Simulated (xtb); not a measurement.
# C3H14Ge3 (SMILES [GeH3][CH2]C[CH2][GeH2][GeH3]): GFN1-xTB

We compute a geometry optimisation of C3H14Ge3. 

The results are computed with xtb 6.7.1.

9 further runs of the same task are left out: 9 set aside as unsound or not needed.

### 1 The structure to begin with

C3H14Ge3 has 20 atoms, charge 0, and is taken as a singlet. SMILES: `[GeH3][CH2]C[CH2][GeH2][GeH3]`. Geometry: a GFN2-xTB relaxation, a rough one for these elements and not checked as a minimum. This is one conformer, not always the lowest. The run starts from this shape.

Some bond lengths: Ge1–C2 1.977 Å, C2–C3 1.523 Å, C3–C4 1.522 Å, C4–Ge5 1.981 Å, Ge5–Ge6 2.380 Å, Ge1–H7 1.496 Å, Ge1–H8 1.497 Å, Ge1–H9 1.496 Å, C2–H10 1.093 Å, C2–H11 1.093 Å, C3–H12 1.096 Å, C3–H13 1.097 Å, C4–H14 1.094 Å, C4–H15 1.092 Å, Ge5–H16 1.511 Å, Ge5–H17 1.511 Å. Some angles: Ge1–C2–C3 113.8°, C2–C3–C4 112.4°, C3–C4–Ge5 110.5°, C4–Ge5–Ge6 110.7°, Ge1–C2–H10 108.3°, Ge1–C2–H11 108.7°, C3–C2–H10 109.4°, C3–C2–H11 109.6°, C2–Ge1–H7 110.8°, C2–Ge1–H8 113.1°.

### 2 A structure relaxation at GFN1-xTB

File .CHRG:

```
0
```

File .UHF:

```
0
```

File coord:

```
$coord
      0.501930155962     -2.602700894186     -4.856841804684  ge
      2.967928262292     -1.897889741484     -2.139321151166  c
      1.906884837837     -0.301789262103      0.008106925075  c
     -0.347010408265     -1.546287298736      1.290361689678  c
     -1.651601735662      0.626141854134      4.045450098554  ge
     -2.471648387443      4.785599129786      2.541624945838  ge
      1.821866059490     -3.368039974659     -7.236290454507  h
     -1.282160278297     -4.701959851510     -4.218171066345  h
     -1.058265527052     -0.319760557548     -5.449044177620  h
      4.592355736282     -0.932693226070     -2.973786413279  h
      3.662893941885     -3.693394121536     -1.391877777093  h
      3.389809619615      0.045806961261      1.412097846627  h
      1.322146883094      1.541468497118     -0.740111236710  h
     -1.846243526498     -1.844032546932     -0.101062553145  h
      0.188141132968     -3.400940106489      2.017377124344  h
     -3.955707004895     -0.571547666393      5.232708330872  h
      0.268303315174      0.673479493555      6.159259947038  h
     -3.512433947842      4.814436350448     -0.096905155671  h
     -4.337979702646      6.269827822590      4.070583456011  h
     -0.159209426000      6.424275138755      2.425822528921  h
$end
```

The run is started by

```console
xtb coord --gfn 1 -o vtight > run.log 2> xtb.err
```

The log of the run:

```text
* xtb version 6.7.1
[...]
          :  # basis functions                  70          :
[...]
          :  # electrons                        38          :
[...]
          :  Hamiltonian                  GFN1-xTB          :
[...]
          :  net charge                          0          :
          :  unpaired electrons                  0          :
[...]
   *** convergence criteria satisfied after 12 iterations ***
[...]
   *** GEOMETRY OPTIMIZATION CONVERGED AFTER 32 ITERATIONS ***
[...]
   *** convergence criteria satisfied after 3 iterations ***
[...]
         ::                     SUMMARY                     ::
         :::::::::::::::::::::::::::::::::::::::::::::::::::::
         :: total energy             -18.880784745765 Eh    ::
         :: gradient norm              0.000142345620 Eh/a0 ::
         :: HOMO-LUMO gap              4.199307939307 eV    ::
         ::.................................................::
         :: SCC energy               -19.071468461057 Eh    ::
         :: -> electrostatic           0.049933032917 Eh    ::
         :: repulsion energy           0.199613516151 Eh    ::
         :: dispersion energy         -0.008929800859 Eh    ::
         :: halogen bond corr.         0.000000000000 Eh    ::
         :: add. restraining           0.000000000000 Eh    ::
         :: total charge              -0.000000000000 e     ::
         :::::::::::::::::::::::::::::::::::::::::::::::::::::
[...]
        19        2.0000           -0.4414994             -12.0138 (HOMO)
        20                         -0.2871776              -7.8145 (LUMO)
[...]
     #   Z sym  total        # sym  WBO       # sym  WBO       # sym  WBO
 ---------------------------------------------------------------------------
     1  32 ge   3.936 --     2 c    1.004     8 h    0.918     7 h    0.918
                             9 h    0.914
     2   6 c    3.980 --     1 ge   1.004     3 c    1.002    11 h    0.937
                            10 h    0.935
     3   6 c    3.997 --     4 c    1.010     2 c    1.002    12 h    0.961
                            13 h    0.945
     4   6 c    3.984 --     3 c    1.010    15 h    0.946     5 ge   0.936
                            14 h    0.929
     5  32 ge   4.070 --     6 ge   1.031     4 c    0.936    16 h    0.861
                            17 h    0.861
     6  32 ge   3.961 --     5 ge   1.031    19 h    0.882    20 h    0.870
                            18 h    0.868
     7   1 h    0.995 --     1 ge   0.918
[...]
          | TOTAL ENERGY              -18.880784745765 Eh   |
          | GRADIENT NORM               0.000142345620 Eh/α |
          | HOMO-LUMO GAP               4.199307939307 eV   |
           -------------------------------------------------
[...]
```

Standard error:

```text
normal termination of xtb
```

Wall time 2.3 s (1 thread of Intel Xeon at 2.50GHz (Skylake/Cascade Lake), shared host).

The path in brief:

| step | energy from the first frame kept (eV) |
| --- | --- |
| 0 | 0.0000 |
| 2 | -0.0185 |
| 4 | -0.0198 |
| 6 | -0.0204 |
| 8 | -0.0205 |
| 10 | -0.0206 |
| 12 | -0.0206 |
| 14 | -0.0207 |
| 16 | -0.0208 |
| 18 | -0.0208 |
| 20 | -0.0209 |
| 22 | -0.0209 |
| 24 | -0.0209 |
| 26 | -0.0209 |
| 28 | -0.0209 |
| 30 | -0.0209 |
| 31 | -0.0209 |

After the run. Some bond lengths: Ge1–C2 1.962 Å, C2–C3 1.527 Å, C3–C4 1.529 Å, C4–Ge5 1.980 Å, Ge5–Ge6 2.343 Å, Ge1–H7 1.492 Å, Ge1–H8 1.495 Å, Ge1–H9 1.496 Å, C2–H10 1.100 Å, C2–H11 1.099 Å, C3–H12 1.099 Å, C3–H13 1.103 Å, C4–H14 1.101 Å, C4–H15 1.096 Å, Ge5–H16 1.505 Å, Ge5–H17 1.506 Å. Some angles: Ge1–C2–C3 114.4°, C2–C3–C4 112.7°, C3–C4–Ge5 110.9°, C4–Ge5–Ge6 109.9°, Ge1–C2–H10 108.8°, Ge1–C2–H11 109.0°, C3–C2–H10 108.8°, C3–C2–H11 109.5°, C2–Ge1–H7 110.8°, C2–Ge1–H8 113.0°.

### 3 Results

Level: GFN1-xTB.

```
               quantity          value
total energy at the end   -18.88078 Eh
          dipole moment         1.86 D
            HOMO energy      -12.01 eV
            LUMO energy       -7.81 eV
          HOMO–LUMO gap        4.20 eV
      dispersion energy  -23.45 kJ/mol
```

In words: At the final geometry: Some bond lengths: Ge1–C2 1.962 Å, C2–C3 1.527 Å, C3–C4 1.529 Å, C4–Ge5 1.980 Å, Ge5–Ge6 2.343 Å, Ge1–H7 1.492 Å, Ge1–H8 1.495 Å, Ge1–H9 1.496 Å, C2–H10 1.100 Å, C2–H11 1.099 Å, C3–H12 1.099 Å, C3–H13 1.103 Å, C4–H14 1.101 Å, C4–H15 1.096 Å, Ge5–H16 1.505 Å, Ge5–H17 1.506 Å. Some angles: Ge1–C2–C3 114.4°, C2–C3–C4 112.7°, C3–C4–Ge5 110.9°, C4–Ge5–Ge6 109.9°, Ge1–C2–H10 108.8°, Ge1–C2–H11 109.0°, C3–C2–H10 108.8°, C3–C2–H11 109.5°, C2–Ge1–H7 110.8°, C2–Ge1–H8 113.0°. The optimisation took 32 steps and changed the energy by -0.021 eV. Mulliken charges run from -0.11 on C2 to +0.10 on Ge1.
